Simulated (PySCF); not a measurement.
# C2H5ClO2Si: the cost of one run

Programs: PySCF 2.14.0, with density-fitted response routines of our own. Each step states its level of theory. These are calculated values for one molecule in the gas phase, unless marked as measured. Atoms are numbered from 0 throughout.

### 1 The starting structure

11 atoms, charge 0, multiplicity 1; geometry from: GFN2-xTB. The atoms were then displaced at random by about 0.01 Å, so the start is not that level's minimum.

Bonds of the start (Å): O0–Si1 1.63, Si1–O2 1.67, O2–C3 1.40, C3–C4 1.50, C4–Cl5 1.78, C4–Si1 1.93, O0–H6 0.97, Si1–H7 1.44, C3–H8 1.07, C3–H9 1.13, C4–H10 1.11.

### 2 Optimising the geometry at PBE0-D3(BJ)/def2-SVP

The job: settings as JSON, then the geometry in Å.

```
{"job": {"xc": "PBE0", "basis": "def2-SVP", "d3": "d3bj", "grid": 1, "shake": 0.01, "kind": "geom"}, "charge": 0, "multiplicity": 1}
O      2.359620    -0.282800     0.162090
Si     0.813580    -0.543130     0.596850
O     -0.174810    -1.299630    -0.510730
C     -1.146080    -0.299600    -0.577380
C     -0.565820     0.767820     0.305800
Cl    -0.095870     2.235120    -0.594680
H      2.575010     0.143710    -0.679780
H      0.923480    -1.141810     1.900970
H     -1.327010     0.000270    -1.593310
H     -2.111240    -0.710080    -0.161640
H     -1.212750     1.104290     1.136130
```

Run with:

```console
OMP_NUM_THREADS=1 python probes_run.py task.json out
```

The driver reads the jobs from task.json and runs them one after another.

**Question.** How long does this first job take on 1 thread of Arm Neoverse V1, shared host, and how much memory does it need?

About 41 s, with a peak of 0.49 GiB.
